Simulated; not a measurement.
# Mo2C: the cost of one run

Program: an electronic-structure code. Level of theory: DFT r²SCAN, scalar-relativistic, plane waves, PAW. These are calculated values, not measurements.

### Step 1. The structure to begin with

Symmetry: Pbcn, No. 60, orthorhombic system. Conventional cell: a = 4.724 Å, b = 6.049 Å, c = 5.211 Å, α = 90.00°, β = 90.00°, γ = 90.00°. Around Mo (site symmetry 1) lie 3 C at 2.10 to 2.13 Å. C (site symmetry 2) has 6 Mo at 2.10 to 2.13 Å as nearest neighbours.

Coordinates:

```cif
data_structure
_symmetry_space_group_name_H-M 'P 1'
_symmetry_Int_Tables_number 1
_cell_length_a 4.7241
_cell_length_b 6.0494
_cell_length_c 5.2109
_cell_angle_alpha 90.000
_cell_angle_beta 90.000
_cell_angle_gamma 90.000
_cell_volume 148.92
loop_
_atom_site_label
_atom_site_type_symbol
_atom_site_fract_x
_atom_site_fract_y
_atom_site_fract_z
_atom_site_occupancy
Mo1 Mo 0.24532 0.12207 0.07932 1
Mo2 Mo 0.25468 0.37793 0.57932 1
Mo3 Mo 0.74532 0.37793 0.92068 1
Mo4 Mo 0.75468 0.12207 0.42068 1
Mo5 Mo 0.75468 0.87793 0.92068 1
Mo6 Mo 0.74532 0.62207 0.42068 1
Mo7 Mo 0.25468 0.62207 0.07932 1
Mo8 Mo 0.24532 0.87793 0.57932 1
C1 C 0.00000 0.37774 0.25000 1
C2 C 0.50000 0.12226 0.75000 1
C3 C 0.00000 0.62226 0.75000 1
C4 C 0.50000 0.87774 0.25000 1
```

An earlier run at r²SCAN left this cell at 12.410 Å³/atom and -0.02 GPa (8×6×8 mesh).

### Step 2. Field gradients and densities at the nuclei

Input file input.yaml:

```yaml
crystal:
  lattice:
    - [4.7240576583, 0.0, 0.0]
    - [0.0, 6.0494488964, 0.0]
    - [0.0, 0.0, 5.2108567269]
  atoms:
    - { symbol: Mo, position: [0.2453185043, 0.1220732723, 0.0793165565] }
    - { symbol: Mo, position: [0.2546814957, 0.3779267277, 0.5793165565] }
    - { symbol: Mo, position: [0.7453185043, 0.3779267277, 0.9206834435] }
    - { symbol: Mo, position: [0.7546814957, 0.1220732723, 0.4206834435] }
    - { symbol: Mo, position: [0.7546814957, 0.8779267277, 0.9206834435] }
    - { symbol: Mo, position: [0.7453185043, 0.6220732723, 0.4206834435] }
    - { symbol: Mo, position: [0.2546814957, 0.6220732723, 0.0793165565] }
    - { symbol: Mo, position: [0.2453185043, 0.8779267277, 0.5793165565] }
    - { symbol: C, position: [0.0, 0.3777406286, 0.25] }
    - { symbol: C, position: [0.5, 0.1222593714, 0.75] }
    - { symbol: C, position: [0.0, 0.6222593714, 0.75] }
    - { symbol: C, position: [0.5, 0.8777406286, 0.25] }
basis:
  ecutwfc: 500
  ecutrho_ratio: 4
kpoints:
  mp_grid: { grid: [8, 6, 8] }
hamiltonian:
  xc: r2scan
scf:
  occupations: { method: gaussian, width: 0.05 }
output:
  forces: true
  stress: true
  eigenvalues: true
  efg: { contact_densities: true, quadrupole_moments_barn: { Mo: -0.022 } }
```

Command:

```sh
$ dft run input.yaml --threads 2 --pin off --max-ram 5120MiB --backend cpu --events-out ev --progress --plain --runs-dir out
```

What time and memory should one allow on 2 threads of AMD EPYC 9R45 (Zen 5), shared host?

About 19 s, with a peak of 1.4 GiB.
